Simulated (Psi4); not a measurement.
# DLPNO-MP2/cc-pVDZ (density fitting with def2-universal-jkfit, density fitting for correlation, pno convergence very_tight, sweep point 4) run of GaHClOF (SMILES [OH][Ga]([F])[Cl])

Aim: the energy change on altering one bond length of GaHClOF at DLPNO-MP2/cc-pVDZ (density fitting with def2-universal-jkfit, density fitting for correlation, pno convergence very_tight, sweep point 4), from 2 runs. 

The calculation is run with Psi4 1.11.

## 1. Starting point

The species is GaHClOF (5 atoms), meant as a singlet with charge 0. As SMILES, `[OH][Ga]([F])[Cl]`. The shape is that of a PBE0-D4/def2-TZVP optimisation. This is one conformer, not always the lowest.

Bond lengths: O1–Ga2 1.761 Å, Ga2–F3 1.733 Å, Ga2–Cl4 2.115 Å, O1–H5 0.961 Å. Angles: O1–Ga2–F3 117.4°, O1–Ga2–Cl4 124.1°, F3–Ga2–Cl4 118.5°, Ga2–O1–H5 113.2°.

## 2. A single-point energy at DLPNO-MP2/cc-pVDZ (density fitting with def2-universal-jkfit, density fitting for correlation, pno convergence very_tight, sweep point 4)

Input file input.dat:

```
memory 1.6 GB

molecule {
  0 1
  O     -0.77743333    -2.29204882     1.07223060
  Ga     0.04667624     0.36660687    -0.75059922
  F     -0.64590839     0.27155364    -3.94914966
  Cl     1.81470400     3.63413231     0.72244230
  H     -0.34393015    -2.11913888     2.82665234
  units au
  symmetry c1
}

set {
  basis cc-pVDZ
  puream true
  scf_type df
  num_frozen_docc 16
  pno_convergence very_tight
  df_basis_scf def2-universal-jkfit
}

E, wfn = energy('dlpno-mp2', return_wfn=True)
print_variables()
```

On the command line:

```console
$ psi4 -n 1 input.dat output.dat
```

output.dat:

```text
[...]
  Running in c1 symmetry.
[...]
  Nuclear repulsion =  365.182967566206628
[...]
  Multiplicity = 1
[...]
  Nalpha       = 33
  Nbeta        = 33
[...]
    Number of basis functions: 78
[...]
   @DF-RHF iter   1: -2557.25405153144629   -4.52754e+00   1.27782e-02 DIIS/ADIIS
[...]
    Orbital Energies [Eh]
    ---------------------
    Doubly Occupied:
       1A   -378.945789     2A   -104.845558     3A    -48.289716
       4A    -42.621054     5A    -42.617820     6A    -42.616985
       7A    -26.266364     8A    -20.582350     9A    -10.573117
      10A     -8.040135    11A     -8.037702    12A     -8.037551
      13A     -6.501603    14A     -4.597787    15A     -4.593997
      16A     -4.592280    17A     -1.547705    18A     -1.365677
      19A     -1.305899    20A     -1.300575    21A     -1.299405
      22A     -1.291265    23A     -1.267722    24A     -1.096598
      25A     -0.708244    26A     -0.648900    27A     -0.618422
      28A     -0.615011    29A     -0.582803    30A     -0.524832
      31A     -0.519480    32A     -0.487468    33A     -0.482843
[...]
  @DF-RHF Final Energy: -2557.74278938209818
   => Energetics <=
    Nuclear Repulsion Energy =            365.1829675662066279
    One-Electron Energy =               -4291.0062019927754591
    Two-Electron Energy =                1368.0804450444704798
    Total Energy =                      -2557.7427893820986355
[...]
 Multipole Moments:
 ------------------------------------------------------------------------------------
     Multipole            Electronic (a.u.)      Nuclear  (a.u.)        Total (a.u.)
 ------------------------------------------------------------------------------------
 L = 1.  Multiply by 2.5417464519 to convert [e a0] to [Debye]
 Dipole X            :         -0.0877977            0.2836878            0.1958901
 Dipole Y            :          0.8732008           -0.8726150            0.0005857
 Dipole Z            :         -2.3604945            3.3256906            0.9651962
 Magnitude           :                                                    0.9848741
[...]
  @LMP2 iter   5:  -0.590982423263 -8.702e-08  8.144e-07
[...]
```

Run time: 6.6 s. Hardware: 1 thread of AMD EPYC 7R43 (Zen 3), shared host; peak memory 0.35 GiB.

## 3. The distorted shape

Input file clfgaho.dat:

```
memory 1600 mb

molecule {
  0 1
  O     -1.18947677    -3.62134075     1.98362095
  Ga     0.04667624     0.36660687    -0.75059922
  F     -0.64590839     0.27155364    -3.94914966
  Cl     1.81470400     3.63413231     0.72244230
  H     -0.75597360    -3.44843081     3.73804268
  units au
  symmetry c1
}

set {
  basis           cc-pVDZ
  puream          true
  scf_type        df
  num_frozen_docc 16
  pno_convergence very_tight
  df_basis_scf    def2-universal-jkfit
}

energy_value, wavefunction = energy('dlpno-mp2', return_wfn=True)
```

On the command line:

```console
$ psi4 clfgaho.dat clfgaho.out -n 1
```

clfgaho.out:

```text
[...]
  Running in c1 symmetry.
[...]
  Nuclear repulsion =  331.197986032377230
[...]
  Multiplicity = 1
[...]
  Nalpha       = 33
  Nbeta        = 33
[...]
    Number of basis functions: 78
[...]
   @DF-RHF iter   1: -2557.06361605728034   -5.05253e+00   1.32636e-02 ADIIS/DIIS
[...]
    Orbital Energies [Eh]
    ---------------------
    Doubly Occupied:
       1A   -379.011414     2A   -104.872863     3A    -48.352089
       4A    -42.683219     5A    -42.681010     6A    -42.679845
       7A    -26.299336     8A    -20.540058     9A    -10.599952
      10A     -8.066975    11A     -8.064323    12A     -8.064128
      13A     -6.555577    14A     -4.651350    15A     -4.647201
      16A     -4.645383    17A     -1.578514    18A     -1.356920
      19A     -1.352380    20A     -1.350740    21A     -1.348634
      22A     -1.340352    23A     -1.231036    24A     -1.120821
      25A     -0.696452    26A     -0.649570    27A     -0.646451
      28A     -0.583312    29A     -0.575386    30A     -0.512229
      31A     -0.510636    32A     -0.447320    33A     -0.396649
[...]
  @DF-RHF Final Energy: -2557.60805369808349
   => Energetics <=
    Nuclear Repulsion Energy =            331.1979860323772300
    One-Electron Energy =               -4221.3878300502783532
    Two-Electron Energy =                1332.5817903198178556
    Total Energy =                      -2557.6080536980834950
[...]
 Multipole Moments:
 ------------------------------------------------------------------------------------
     Multipole            Electronic (a.u.)      Nuclear  (a.u.)        Total (a.u.)
 ------------------------------------------------------------------------------------
 L = 1.  Multiply by 2.5417464519 to convert [e a0] to [Debye]
 Dipole X            :          0.5743395           -0.1194716            0.4548679
 Dipole Y            :          3.0012761           -2.1732463            0.8280298
 Dipole Z            :         -3.8076550            4.2174307            0.4097756
 Magnitude           :                                                    1.0297836
[...]
  @LMP2 iter   6:  -0.610553731364 -4.588e-08  3.839e-07
[...]
```

Wall time 6.9 s (1 thread of AMD EPYC 7R43 (Zen 3), shared host); peak memory 0.34 GiB.

## 4. Summary of results

Level: DLPNO-MP2/cc-pVDZ (density fitting with def2-universal-jkfit, density fitting for correlation, pno convergence very_tight, sweep point 4), 16 core orbitals frozen.

```
                                                          quantity           value
                                         first shape: total energy  -2558.33377 Eh
                  first shape: HOMO energy (Hartree–Fock orbitals)       -13.14 eV
                  first shape: LUMO energy (Hartree–Fock orbitals)         1.95 eV
                first shape: HOMO–LUMO gap (Hartree–Fock orbitals)        15.09 eV
         first shape: correlation energy (16 core orbitals frozen)      -591.0 mEh
                                     distorted shape: total energy  -2558.21861 Eh
              distorted shape: HOMO energy (Hartree–Fock orbitals)       -10.79 eV
              distorted shape: LUMO energy (Hartree–Fock orbitals)        -0.56 eV
            distorted shape: HOMO–LUMO gap (Hartree–Fock orbitals)        10.24 eV
     distorted shape: correlation energy (16 core orbitals frozen)      -610.6 mEh
energy change with the O1–Ga2 bond stretched from 1.761 to 2.641 Å        3.134 eV
```

In words: With the O1–Ga2 bond stretched from 1.761 to 2.641 Å the energy rises by 3.13 eV (72 kcal/mol). The first shape isn't relaxed at this level, so the change isn't measured from a minimum.
